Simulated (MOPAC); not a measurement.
# C7H9N (2,3-Lutidine) at MNDO

Aim: the vertical ionisation energy of C7H9N (2,3-Lutidine) at MNDO, from 2 runs. 

The calculation is run with MOPAC 23.2.5.

10 further runs of the same task are left out: 2 that didn't finish, 8 set aside as unsound or not needed.

## 1. Starting point

C7H9N: 17 atoms, total charge 0, spin state singlet. As SMILES, `Cc1cccnc1C`. Geometry: optimised at MNDO.

Some bond lengths: C1–C2 1.505 Å, C2–C3 1.414 Å, C3–C4 1.401 Å, C4–C5 1.409 Å, C5–N6 1.349 Å, C2–C7 1.428 Å, N6–C7 1.359 Å, C7–C8 1.512 Å, C1–H9 1.110 Å, C1–H10 1.109 Å, C1–H11 1.110 Å, C3–H12 1.091 Å, C4–H13 1.089 Å, C5–H14 1.095 Å, C8–H15 1.109 Å, C8–H16 1.110 Å. Some angles: C1–C2–C3 120.0°, C1–C2–C7 122.5°, C3–C2–C7 117.5°, C2–C3–C4 120.2°, C3–C4–C5 118.4°, C4–C5–N6 122.4°, C5–N6–C7 119.8°, C2–C7–N6 121.7°, C2–C7–C8 124.1°, N6–C7–C8 114.2°.

## 2. Vibrational wavenumbers at MNDO

Contents of job.mop:

```
MNDO THERMO FORCE SINGLET AUX(PRECISION=6) T=10M THREADS=1
MNDO frequencies
Cc1cccnc1C
C      1.077467 +1    -1.283530 +1     1.138294 +1
C      0.531420 +1    -0.329967 +1     0.109490 +1
C      1.325747 +1     0.043524 +1    -0.999672 +1
C      0.822115 +1     0.931298 +1    -1.959456 +1
C     -0.482792 +1     1.433760 +1    -1.786955 +1
N     -1.256647 +1     1.090094 +1    -0.736962 +1
C     -0.779927 +1     0.229108 +1     0.200728 +1
C     -1.751692 +1    -0.068841 +1     1.320231 +1
H      1.114742 +1    -0.813141 +1     2.143355 +1
H      2.109307 +1    -1.612619 +1     0.897728 +1
H      0.454934 +1    -2.200158 +1     1.208535 +1
H      2.335145 +1    -0.353640 +1    -1.120673 +1
H      1.421354 +1     1.227687 +1    -2.818978 +1
H     -0.929523 +1     2.130573 +1    -2.503985 +1
H     -2.719335 +1     0.459355 +1     1.201236 +1
H     -1.975177 +1    -1.155584 +1     1.366332 +1
H     -1.327579 +1     0.239768 +1     2.299074 +1
```

The run is started by

```bash
$ mopac job.mop
```

job.out:

```text
MOPAC v23.2.5
MNDO CALCULATION RESULTS
[...]
           Empirical Formula: C7 H9 N  =    17 atoms
      MOLECULAR POINT GROUP   :   Cs
[...]
 DIPOLE           X         Y         Z       TOTAL
 POINT-CHG.    -0.557     0.463     0.001     0.724
 HYBRID        -0.397     1.042     0.000     1.115
 SUM           -0.953     1.505     0.001     1.781
          GRADIENT NORM =   0.16343
[...]
          ZERO POINT ENERGY      94.657 KCAL/MOL
[...]
 FREQUENCY            31.55         C  8 -- H 16         +30.1% (999.0%)      2.7%
[...]
 FREQUENCY           136.17         C  1 -- H 10         +14.8% (334.0%)      0.0%
[...]
 FREQUENCY          3341.73         C  8 -- H 15         +43.1% ( 63.6%)     97.6%
[...]
 FREQUENCY          3389.06         C  5 -- H 14         +96.2% ( 99.1%)    100.0%
[...]
 FREQUENCY          3400.64         C  3 -- H 12         +93.7% ( 97.9%)    100.0%
[...]
 FREQUENCY          3424.81         C  4 -- H 13         +92.0% ( 96.9%)    100.0%
[...]
   TEMP. (K)   PARTITION FUNCTION   H.O.F.    ENTHALPY  HEAT CAPACITY ENTROPY
                                   KCAL/MOL   CAL/MOLE    CAL/K/MOL  CAL/K/MOL
 298.00  VIB.     0.9067D+02                  2968.4981    21.2870    18.9182
         ROT.     0.2912D+06                   888.2803     2.9808    27.9832
         INT.     0.2640D+08                  3856.7784    24.2678    46.9013
         TRA.     0.1072D+28                  1480.4672     4.9680    39.9218
         TOT.                       13.419    5337.2456    29.2358    86.8231
 200.00  VIB.     0.1807D+02                  1281.4319    13.3279    12.1584
         ROT.     0.1601D+06                   596.1613     2.9808    26.7945
[...]
           FORCE CONSTANT IN CARTESIAN COORDINATES (Millidynes/A)
    ATOM   CHEMICAL       X               Y               Z
   NUMBER   SYMBOL  FORCE CONSTANT  FORCE CONSTANT  FORCE CONSTANT
      1       C        9.356645        9.221264        8.782470
      2       C       12.274281       10.821686        2.959329
      3       C       11.824341       11.829340        2.549288
      4       C       11.641091       12.099104        2.437322
      5       C       12.620329       11.705578        2.650889
      6       N       10.994032        9.471532        1.283925
      7       C       11.879460       11.810007        3.132774
      8       C        9.200213        9.285988        8.775817
      9       H        1.503123        1.854389        4.155219
     10       H        1.600831        5.287492        0.689248
[...]
 * JOB ENDED NORMALLY *
[...]
```

Wall time 0.62 s (1 thread of Arm Neoverse N1, shared host).

## 3. The doublet cation: the energy at MNDO

Contents of run.mop:

```
MNDO DOUBLET CHARGE=1 DISP 1SCF AUX(PRECISION=9) THREADS=1


C      1.077467 +1    -1.283530 +1     1.138294 +1
C      0.531420 +1    -0.329967 +1     0.109490 +1
C      1.325747 +1     0.043524 +1    -0.999672 +1
C      0.822115 +1     0.931298 +1    -1.959456 +1
C     -0.482792 +1     1.433760 +1    -1.786955 +1
N     -1.256647 +1     1.090094 +1    -0.736962 +1
C     -0.779927 +1     0.229108 +1     0.200728 +1
C     -1.751692 +1    -0.068841 +1     1.320231 +1
H      1.114742 +1    -0.813141 +1     2.143355 +1
H      2.109307 +1    -1.612619 +1     0.897728 +1
H      0.454934 +1    -2.200158 +1     1.208535 +1
H      2.335145 +1    -0.353640 +1    -1.120673 +1
H      1.421354 +1     1.227687 +1    -2.818978 +1
H     -0.929523 +1     2.130573 +1    -2.503985 +1
H     -2.719335 +1     0.459355 +1     1.201236 +1
H     -1.975177 +1    -1.155584 +1     1.366332 +1
H     -1.327579 +1     0.239768 +1     2.299074 +1
```

The run is started by

```bash
$ mopac run.mop
```

run.out, shortened:

```text
MOPAC v23.2.5
MNDO CALCULATION RESULTS
[...]
           Empirical Formula: C7 H9 N  =    17 atoms
      MOLECULAR POINT GROUP   :   Cs
[...]
     SCF FIELD WAS ACHIEVED
[...]
                              SUM =        220.29435 KCAL/MOL = FINAL HEAT OF FORMATION
          TOTAL ENERGY            =      -1220.78185 EV
          ELECTRONIC ENERGY       =      -5511.43714 EV
          CORE-CORE REPULSION     =       4290.65528 EV
          COSMO AREA              =        153.02 SQUARE ANGSTROMS
          COSMO VOLUME            =        148.01 CUBIC ANGSTROMS
          IONIZATION POTENTIAL    =         15.860916 EV
          ALPHA SOMO LUMO (EV)    =        -15.861 -6.632
          BETA  SOMO LUMO (EV)    =        -16.157 -8.485
          NO. OF ALPHA ELECTRONS  =         21
          NO. OF BETA  ELECTRONS  =         20
          MOLECULAR WEIGHT        =        107.1548         POINT GROUP:  Cs
[...]
                             CARTESIAN COORDINATES
   1    C        1.077467000    -1.283530000     1.138294000
[...]
              NET ATOMIC CHARGES AND DIPOLE CONTRIBUTIONS
  ATOM NO.   TYPE          CHARGE      No. of ELECS.   s-Pop       p-Pop
    1          C           0.024085        3.9759     1.21437     2.76155
    2          C           0.015760        3.9842     1.23344     2.75080
    3          C          -0.046102        4.0461     1.22055     2.82555
    4          C           0.011494        3.9885     1.23240     2.75611
    5          C           0.241893        3.7581     1.25058     2.50752
    6          N          -0.245260        5.2453     1.72548     3.51978
    7          C           0.225349        3.7747     1.25354     2.52112
    8          C           0.017088        3.9829     1.21771     2.76520
    9          H           0.055813        0.9442     0.94419
   10          H           0.047257        0.9527     0.95274
   11          H           0.055716        0.9443     0.94428
   12          H           0.127442        0.8726     0.87256
[...]
 DIPOLE           X         Y         Z       TOTAL
 POINT-CHG.     0.933     0.191    -0.933     1.333
 HYBRID         0.985    -0.208    -0.382     1.077
 SUM            1.918    -0.017    -1.316     2.326
[...]
                    (S**2)  =    0.870788
[...]
 * JOB ENDED NORMALLY *
[...]
```

Wall time 0.06 s (1 thread of Arm Neoverse N1, shared host).

## 4. What came out

At MNDO:

| quantity | value |
| --- | --- |
| run 2, MNDO: heat of formation | 13.4 kcal/mol |
| run 2, MNDO: lowest harmonic wavenumber | 32 cm⁻¹ |
| run 2, MNDO: highest harmonic wavenumber | 3425 cm⁻¹ |
| run 2, MNDO: zero-point energy | 396.0 kJ/mol |
| doublet cation: total energy | -44.86291 Eh |
| doublet cation: HOMO energy (over α and β) | -15.86 eV |
| doublet cation: LUMO energy (over α and β) | -8.48 eV |
| doublet cation: heat of formation | 220.3 kcal/mol |
| doublet cation: ⟨S²⟩ | 0.871 |
| vertical ionisation energy (to the doublet cation) | 8.971 eV |

The vertical ionisation energy comes to 8.97 eV (207 kcal/mol). All 45 modes (run 2, MNDO) are real, so the shape is a minimum at this level. ⟨S²⟩ (doublet cation) is 0.87 where a pure doublet has 0.75: the reference is spin-contaminated.
